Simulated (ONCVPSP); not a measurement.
**Tungsten: generating and testing an ONCV potential**

Do these settings give a usable potential? It is generated, then checked for transferability, scattering, ghosts and hardness.

The numbers are computed with ONCVPSP 4.0.1.1 (patched build) (PBE, scalar-relativistic, spin-unpolarised reference atom).

### Step 1. The atom and the settings

The settings as typed:

```json
{"element": "tungsten (W, Z = 74)", "type": "optimised norm-conserving Vanderbilt (ONCV)", "frozen core": "[Kr] 4d10 4f14 5s2", "valence charge": "12", "reference configuration": "5p6 5d5 6s1", "partial waves": "6s: rc 2.95 bohr, ncon 4, nbas 8, qcut 2.5 1/bohr, 1 projector; 5p: rc 1.15 bohr, ncon 4, nbas 7, qcut 6.7 1/bohr, 2 projectors, debl 3.4 Ha; 5d: rc 2.40 bohr, ncon 4, nbas 9, qcut 6.9 1/bohr, 1 projector", "local potential": "polynomial inside 0.85 bohr (lpopt 5, dvloc0 4 Ha)", "core correction": "Teter function fitted to the true core (icmod 2), fcfact 0.4"}
```

The outer shells as boxes (Hund's rule for the drawing; the calculation is spin-unpolarised):

```
[Kr] core
4d [↑↓][↑↓][↑↓][↑↓][↑↓]
4f [↑↓][↑↓][↑↓][↑↓][↑↓][↑↓][↑↓]
5s [↑↓]
5p [↑↓][↑↓][↑↓]
5d [↑ ][↑ ][↑ ][↑ ][↑ ]
6s [↑ ]
```

An earlier all-electron run gives the scale for the radii.

All-electron outer shells of the reference configuration (PBE, scalar-relativistic, ld1.x):

```csv
shell,level (eV),outermost node (bohr),outermost maximum (bohr)
5p,-41.41,0.57,1.09
4f,-31.24,–,0.43
6s,-5.15,1.29,2.71
5d,-3.32,0.63,1.52
6p,-1.14,1.55,3.94
```

### Step 2. Generating the potential

The input, W.dat:

```
# ATOM AND REFERENCE CONFIGURATION
# atsym  z   nc   nv     iexc    psfile
  W 74.00   11    3        4      upf
#
#   n    l    f
    1    0    2.00
    2    0    2.00
    2    1    6.00
    3    0    2.00
    3    1    6.00
    3    2   10.00
    4    0    2.00
    4    1    6.00
    4    2   10.00
    4    3   14.00
    5    0    2.00
    5    1    6.00
    5    2    5.00
    6    0    1.00
#
# PSEUDOPOTENTIAL AND OPTIMIZATION
# lmax
    2
#
#   l,   rc,      ep,       ncon, nbas, qcut
    0    2.95    0.00    4    8    2.50
    1    1.15    0.00    4    7    6.70
    2    2.40    0.00    4    9    6.90
#
# LOCAL POTENTIAL
# lloc, lpopt,  rc(5),   dvloc0
    4    5    0.85    4.00
#
# VANDERBILT-KLEINMAN-BYLANDER PROJECTORs
# l, nproj, debl
    0    1    2.50
    1    2    3.40
    2    1    3.70
#
# MODEL CORE CHARGE
# icmod, fcfact, rcfact
    2    0.40    1.00
#
# LOG DERIVATIVE ANALYSIS
# epsh1, epsh2, depsh
   -3.00    5.00    0.02
#
# OUTPUT GRID
# rlmax, drl
    6.00    0.01
#
# TEST CONFIGURATIONS
# ncnf
    4
# nvcnf
#   n    l    f
    3
    5    1    6.00
    5    2    4.00
    6    0    2.00
#
    3
    5    1    6.00
    5    2    4.00
    6    0    1.00
#
    3
    5    1    6.00
    5    2    4.00
    6    0    0.00
#
    4
    5    1    6.00
    5    2    4.00
    6    0    0.00
    6    1    1.00
#
```

On the command line:

```console
$ oncvpsp.x < W.dat > W.out
```

Output in W.out (without the consistency checks and plot data):

```text
ONCVPSP  (Optimized Norm-Conservinng Vanderbilt PSeudopotential)
scalar-relativistic version 4.0.1.1, modified

#   n    l    f        energy (Ha)
    1    0    2.00    -2.5539471E+03
    2    0    2.00    -4.4073968E+02
    2    1    6.00    -3.8539597E+02
    3    0    2.00    -1.0145026E+02
    3    1    6.00    -8.5063793E+01
    3    2   10.00    -6.6230094E+01
    4    0    2.00    -2.0872105E+01
    4    1    6.00    -1.5498039E+01
    4    2   10.00    -8.6897884E+00
    4    3   14.00    -1.1480237E+00
    5    0    2.00    -2.8348226E+00
    5    1    6.00    -1.5216853E+00
    5    2    5.00    -1.2191892E-01
    6    0    1.00    -1.8909384E-01

Reference configufation results
  iterations    32
  all-electron total energy (Ha)   -1.61424568D+04

Begin loop to  construct optimized pseudo wave functions
and semi-local pseudopoentials for all angular momenta

Calculating optimized projector #   1

 for l=   0

    Fraction of norm inside rc  0.445672
    Optimizing pswf for qcut=   2.50 a_B^-1,  ecut=   3.12 Ha
    Residual kinetic energy error=  5.72D-04 Ha

    Energy error per electron        Cutoff
         Ha          eV             Ha
         0.01000     0.27211        1.75
         0.00100     0.02721        2.85
         0.00010     0.00272       10.83
         0.00001     0.00027       19.39

   Wellstate for l =  1  n =  7
     eigenvalue =   1.8783
     asymptotic potential =   2.3783
     half-point radius =  3.4230

Calculating optimized projector #   1

 for l=   1

    Fraction of norm inside rc  0.442271
    Optimizing pswf for qcut=   6.72 a_B^-1,  ecut=  22.56 Ha
    Residual kinetic energy error=  1.07D-02 Ha

    Energy error per electron        Cutoff
         Ha          eV             Ha
         0.01000     0.27211       22.98
         0.00100     0.02721       82.49
         0.00010     0.00272      106.23
         0.00001     0.00027      120.86

Calculating optimized projector #   2

 for l=   1

    Fraction of norm inside rc  0.053645
    Optimizing pswf for qcut=   6.72 a_B^-1,  ecut=  22.56 Ha
    Residual kinetic energy error=  4.32D-03 Ha

    Energy error per electron        Cutoff
         Ha          eV             Ha
         0.01000     0.27211       18.44
         0.00100     0.02721       46.25
         0.00010     0.00272      140.15
         0.00001     0.00027      163.53

Calculating optimized projector #   1

 for l=   2

    Fraction of norm inside rc  0.671592
    Optimizing pswf for qcut=   6.91 a_B^-1,  ecut=  23.85 Ha
    Residual kinetic energy error=  1.82D-08 Ha

    Energy error per electron        Cutoff
         Ha          eV             Ha
         0.01000     0.27211       10.25
         0.00100     0.02721       13.72
         0.00010     0.00272       16.61
         0.00001     0.00027       18.99

Construct Vanderbilt / Kleinmman-Bylander projectors

B matrix Hermiticity error, ll=   1
   1   2   -4.9241E-04

  Orthonormal projector coefficients  1.8867E+01  3.8326E+00

Model core correction analysis
  based on d2Exc/dn_idn_j

d2excae - all-electron derivatives

   -2.459064D-02   -1.310748D-02   -2.430486D-03
   -1.310748D-02   -1.715367D-02   -1.391922D-02
   -2.430035D-03   -1.391701D-02   -2.529638D-02

d2excps - pseudofunction derivatives with no core correction

   -3.730107D-02   -1.659336D-02   -3.065105D-03
   -1.659373D-02   -1.870367D-02   -1.470673D-02
   -3.064658D-03   -1.470437D-02   -2.540886D-02

rms 2nd derivative error    4.598564E-03

amplitude prefactor, scale prefactor
    4.4419    1.3869

d2excps - pseudofunction derivatives with core correction

   -2.557456D-02   -1.347438D-02   -2.909805D-03
   -1.347439D-02   -1.754541D-02   -1.457279D-02
   -2.909372D-03   -1.457038D-02   -2.534386D-02

rms 2nd derivative error    5.483934E-04

Pseudoatom total energy  -46.113717

Diagnostic tests using Vanderbilt-Kleinman-Bylander pseudopotentials
  1 or more projectors used as specified by nproj input data

   l    rcore       rmatch      e in        delta e   norm test  slope test

   0   2.9508996   3.0404953  -0.1890938  -0.0000004   0.9999997   1.0000060

   1   1.1536431   1.1886702  -1.5216853  -0.0000200   1.0001521   1.0002254
   1   1.1536431   1.1886702   1.8783147   0.0000140   1.0006551   1.0006551

   2   2.4078148   2.4809213  -0.1219189  -0.0000003   0.9999998   1.0000033

 Testing for bound ghosts
   n   l    E NL Schr. Eq   E Basis Diag.   E Cutoff

       0                      -17.735050     21.48  WARNING - GHOST(-)
       0                       -2.330309     21.48  WARNING - GHOST(-)
   1   0       -0.189094       -0.188210     21.48

   2   1       -1.521705       -1.518467    166.19

   3   2       -0.121919       -0.120526     59.42

 Testing for highly-localized positive-energy ghosts
       l    <radius>/rc     E Basis Diag.   E Cutoff

       1        0.627002        8.405076    166.19  WARNING - GHOST(+)

Test configuration 0

   n   l     f        eae           eps        diff
   1   0  2.0000-2553.94714096
   2   0  2.0000 -440.73968271
   2   1  6.0000 -385.39597496
   3   0  2.0000 -101.45025768
   3   1  6.0000  -85.06379327
   3   2 10.0000  -66.23009412
   4   0  2.0000  -20.87210544
   4   1  6.0000  -15.49803889
   4   2 10.0000   -8.68978836
   4   3 14.0000   -1.14802370
   5   0  2.0000   -2.83482258
   5   1  6.0000   -1.52168532   -1.52170529   -2.00D-05
   5   2  5.0000   -0.12191892   -0.12191926   -3.49D-07
   6   0  1.0000   -0.18909384   -0.18909429   -4.49D-07

    Total energies and differences
      AE_ref= -1.61424568D+04  AE_tst= -1.61424568D+04  dif=  0.00D+00
      PS_ref= -4.61137166D+01  PS_tst= -4.61137166D+01  dif= -2.84D-14
      PSP excitation error=  2.84D-14

Test configuration 1

   n   l     f        eae           eps        diff
   1   0  2.0000-2554.01648257
   2   0  2.0000 -440.81249975
   2   1  6.0000 -385.46869021
   3   0  2.0000 -101.52222840
   3   1  6.0000  -85.13576036
   3   2 10.0000  -66.30236720
   4   0  2.0000  -20.94403960
   4   1  6.0000  -15.57010256
   4   2 10.0000   -8.76214472
   4   3 14.0000   -1.22032709
   5   0  2.0000   -2.90589091
   5   1  6.0000   -1.58764932   -1.59132266   -3.67D-03
   5   2  4.0000   -0.16464925   -0.16523302   -5.84D-04
   6   0  2.0000   -0.20995059   -0.20926933    6.81D-04

    Total energies and differences
      AE_ref= -1.61424568D+04  AE_tst= -1.61425134D+04  dif= -5.65D-02
      PS_ref= -4.61137166D+01  PS_tst= -4.61698550D+01  dif= -5.61D-02
      PSP excitation error= -4.11D-04

Test configuration 2

   n   l     f        eae           eps        diff
   1   0  2.0000-2554.29339267
   2   0  2.0000 -441.08744223
   2   1  6.0000 -385.74369191
   3   0  2.0000 -101.79738334
   3   1  6.0000  -85.41091876
   3   2 10.0000  -66.57739252
   4   0  2.0000  -21.21929772
   4   1  6.0000  -15.84531711
   4   2 10.0000   -9.03722917
   4   3 14.0000   -1.49534176
   5   0  2.0000   -3.18114191
   5   1  6.0000   -1.86379527   -1.86490879   -1.11D-03
   5   2  4.0000   -0.43098130   -0.43097538    5.92D-06
   6   0  1.0000   -0.44766545   -0.44723055    4.35D-04

    Total energies and differences
      AE_ref= -1.61424568D+04  AE_tst= -1.61421869D+04  dif=  2.70D-01
      PS_ref= -4.61137166D+01  PS_tst= -4.58438580D+01  dif=  2.70D-01
      PSP excitation error=  5.40D-05

Test configuration 3

   n   l     f        eae           eps        diff
   1   0  2.0000-2554.61257383
   2   0  2.0000 -441.40399517
   2   1  6.0000 -386.06033646
   3   0  2.0000 -102.11383988
   3   1  6.0000  -85.72738216
   3   2 10.0000  -66.89373317
   4   0  2.0000  -21.53583630
   4   1  6.0000  -16.16181158
   4   2 10.0000   -9.35356450
   4   3 14.0000   -1.81143461
   5   0  2.0000   -3.49679521
   5   1  6.0000   -2.17922323   -2.17752759    1.70D-03
   5   2  4.0000   -0.73062511   -0.73008263    5.42D-04

    Total energies and differences
      AE_ref= -1.61424568D+04  AE_tst= -1.61416107D+04  dif=  8.46D-01
      PS_ref= -4.61137166D+01  PS_tst= -4.52675990D+01  dif=  8.46D-01
      PSP excitation error=  1.92D-05

Test configuration 4

   n   l     f        eae           eps        diff
   1   0  2.0000-2554.34883762
   2   0  2.0000 -441.14204551
   2   1  6.0000 -385.79825776
   3   0  2.0000 -101.85221637
   3   1  6.0000  -85.46574453
   3   2 10.0000  -66.63216519
   4   0  2.0000  -21.27427987
   4   1  6.0000  -15.90027097
   4   2 10.0000   -9.09210723
   4   3 14.0000   -1.55015568
   5   0  2.0000   -3.23605322
   5   1  6.0000   -1.91832383   -1.91679279    1.53D-03
   5   2  4.0000   -0.47758823   -0.47733927    2.49D-04
   6   1  1.0000   -0.27735945   -0.27732306    3.64D-05

    Total energies and differences
      AE_ref= -1.61424568D+04  AE_tst= -1.61419865D+04  dif=  4.70D-01
      PS_ref= -4.61137166D+01  PS_tst= -4.56433472D+01  dif=  4.70D-01
      PSP excitation error= -4.43D-05
```

Run time: 5.1 s. Hardware: 1 thread of Neoverse-V1, shared host.

All-electron and pseudo partial waves u(r) = r·R(r), from the program's wave files:

| r (bohr) | 5p AE | 5p PS | 5d AE | 5d PS |
| --- | --- | --- | --- | --- |
| 0.148 | 0.3593 | 0.0230 | 0.1710 | 0.0040 |
| 0.295 | -0.3657 | 0.1079 | -0.2236 | 0.0301 |
| 0.443 | -0.4500 | 0.2588 | -0.2869 | 0.0923 |
| 0.590 | 0.0740 | 0.4545 | -0.0767 | 0.1907 |
| 0.738 | 0.5923 | 0.6921 | 0.1842 | 0.3145 |
| 0.885 | 0.9055 | 0.9137 | 0.3997 | 0.4429 |
| 1.033 | 1.0290 | 1.0288 | 0.5526 | 0.5579 |
| 1.180 | 1.0221 | 1.0220 | 0.6472 | 0.6440 |
| 1.328 | 0.9414 | 0.9412 | 0.6975 | 0.6968 |
| 1.475 | 0.8279 | 0.8278 | 0.7156 | 0.7182 |
| 1.623 | 0.7053 | 0.7052 | 0.7121 | 0.7156 |
| 1.770 | 0.5888 | 0.5887 | 0.6946 | 0.6971 |
| 1.918 | 0.4835 | 0.4834 | 0.6683 | 0.6695 |
| 2.065 | 0.3932 | 0.3931 | 0.6373 | 0.6376 |
| 2.213 | 0.3166 | 0.3166 | 0.6035 | 0.6035 |
| 2.360 | 0.2538 | 0.2537 | 0.5691 | 0.5691 |
| 2.508 | 0.2021 | 0.2021 | 0.5347 | 0.5347 |
| 2.655 | 0.1605 | 0.1605 | 0.5012 | 0.5012 |
| 2.802 | 0.1271 | 0.1271 | 0.4689 | 0.4689 |
| 2.950 | 0.1002 | 0.1002 | 0.4379 | 0.4379 |
| 3.098 | 0.0789 | 0.0789 | 0.4083 | 0.4083 |
| 3.245 | 0.0620 | 0.0620 | 0.3805 | 0.3805 |
| 3.393 | 0.0486 | 0.0486 | 0.3541 | 0.3541 |
| 3.540 | 0.0381 | 0.0381 | 0.3295 | 0.3295 |
| 3.688 | 0.0298 | 0.0298 | 0.3062 | 0.3062 |
| 3.835 | 0.0233 | 0.0233 | 0.2845 | 0.2845 |

Densities times 4π (e/bohr³); a dash where the program caps the true core:

| r (bohr) | pseudo valence | true core | model core |
| --- | --- | --- | --- |
| 0.148 | 0.151 | – | 31.99 |
| 0.443 | 2.27 | – | 24.58 |
| 0.738 | 6.195 | – | 14.32 |
| 1.033 | 7.431 | 8.085 | 6.12 |
| 1.328 | 4.427 | 1.795 | 1.794 |
| 1.623 | 2.154 | 0.4212 | 0.3119 |
| 1.918 | 1.05 | 0.1 | 0.02034 |
| 2.213 | 0.5586 | 0.02433 | 5.887e-05 |
| 2.508 | 0.3257 | 0.006132 | 0.0005916 |
| 2.802 | 0.2014 | 0.001621 | 3.142e-05 |
| 3.098 | 0.1283 | 0.0004451 | 2.676e-05 |
| 3.393 | 0.08324 | 0.0001285 | 1.346e-05 |
| 3.688 | 0.0545 | 3.87e-05 | 3.819e-07 |

### Step 3. The configuration tests of the same run

Excitation and ionisation energies from 5p6 5d5 6s1, with the error of the potential.

| valence configuration | charge | ΔE all-electron (eV) | error AE − PS (meV) |
| --- | --- | --- | --- |
| 5p6 5d4 6s2 | 0 | -1.539 | -11 |
| 5p6 5d4 6s1 | +1 | 7.345 | +1.5 |
| 5p6 5d4 6s0 | +2 | 23.025 | +0.5 |
| 5p6 5d4 6s0 6p1 | +1 | 12.798 | -1.2 |

### Step 4. Does it scatter like the atom?

Taken from the files of the generation run. The phase is arctan(r·R′/R) of the radial function R, unwrapped, with energies in Ha. A pole is an energy at which the radial function vanishes at the test radius. The pseudo phase is shifted by a multiple of π to meet the all-electron one at the reference energy. Levels narrower than the energy grid can be missing from the poles. The last column is the largest difference on the grid between −0.5 and +0.5 Ha.

| channel | radius (bohr) | reference (Ha) | poles AE | poles PS | window around the reference with phases within 0.05 rad (Ha) | largest difference near zero (rad) |
| --- | --- | --- | --- | --- | --- | --- |
| s | 2.99 | -0.19 | -2.82, 0.58, 4.05 | -2.32, 0.55, 3.09 | -2.3 to 1.1 | 0.005 |
| p | 1.17 | -1.52 | 4.41 | 4.38 | the whole range | 0.000 |
| d | 2.44 | -0.12 | 0.33, 4.19 | 0.32, 3.76 | below 1.4 | 0.001 |

Phases (rad) along the scan:

| E (Ha) | s AE | s PS | p AE | p PS |
| --- | --- | --- | --- | --- |
| -2.98 | 1.392 | 1.397 | -0.099 | -0.100 |
| -2.54 | -1.761 | 1.375 | -0.411 | -0.412 |
| -2.10 | -1.792 | -1.791 | -0.678 | -0.678 |
| -1.66 | -1.838 | -1.839 | -0.881 | -0.881 |
| -1.22 | -1.927 | -1.929 | -1.031 | -1.031 |
| -0.78 | -2.174 | -2.178 | -1.142 | -1.142 |
| -0.34 | -3.539 | -3.541 | -1.225 | -1.225 |
| 0.10 | -4.495 | -4.497 | -1.290 | -1.290 |
| 0.54 | -4.700 | -4.710 | -1.342 | -1.342 |
| 0.98 | -4.824 | -4.860 | -1.384 | -1.384 |
| 1.42 | -5.003 | -5.246 | -1.420 | -1.420 |
| 1.86 | -5.834 | -7.338 | -1.450 | -1.450 |
| 2.30 | -7.424 | -7.702 | -1.476 | -1.476 |
| 2.74 | -7.676 | -7.804 | -1.500 | -1.500 |
| 3.18 | -7.765 | -7.866 | -1.521 | -1.521 |
| 3.62 | -7.816 | -7.926 | -1.540 | -1.540 |
| 4.06 | -7.855 | -8.019 | -1.558 | -1.558 |
| 4.50 | -7.891 | -8.315 | -1.574 | -1.576 |
| 4.94 | -7.935 | -10.300 | -1.590 | -1.593 |

### Step 5. Convergence and ghost test

Read off the output, the cutoffs (Ha) at which the residual kinetic energy of the hardest occupied pseudo-wave falls to 1 and 0.1 mHa per electron: 82 Ha and 106 Ha.

The program's own ghost test: GHOST(-) flagged for s at -482.6 eV, s at -63.4 eV; GHOST(+) flagged for p at 228.7 eV.

Cutoff (Ha) at which the first wave of each channel reaches a given error (Ha per electron):

| error | s | p | d |
| --- | --- | --- | --- |
| 1.0e-02 | 1.8 | 23.0 | 10.3 |
| 3.2e-03 | 2.3 | 43.2 | 12.1 |
| 1.0e-03 | 2.8 | 82.5 | 13.7 |
| 3.2e-04 | 4.5 | 96.8 | 15.3 |
| 1.0e-04 | 10.8 | 106.2 | 16.6 |
| 3.2e-05 | 17.5 | 113.7 | 18.0 |
| 1.0e-05 | 19.4 | 120.9 | 19.0 |

### Step 6. Results

| quantity | value |
| --- | --- |
| cutoffs for 1 and 0.1 mHa per electron, occupied waves | 82 Ha and 106 Ha |
| bound ghosts | s at -482.60 eV, s at -63.41 eV |
| GHOST(+) flags | p at 229 eV |
| largest test error (AE − PS) | -11 meV, for 5p6 5d4 6s2 |
| largest phase difference near zero energy, channels read | 0.005 rad |
| rms error of d²Exc/dn², without and with the model core | 4.60 and 0.55 mHa |

**Reading.** A bound ghost (s) makes it unfit for use: electrons can fall into a state that the atom doesn't have. The worst unpolarised test, 5p6 5d4 6s2, is off by 11 meV on 1.5 eV; by total energies transferability rates as good. Atomic tests can pass in spite of a ghost, since they solve only for the levels asked. The potential is very hard: the looser tolerance needs 82 Ha. At the looser tolerance the 5p wave is the slowest; 5d needs 14 Ha. Near zero energy the phases of the channels with partial waves agree within 0.005 rad. The program also flags highly localised states, GHOST(+) (p). These are tests on the free atom; a crystal test is still owed.
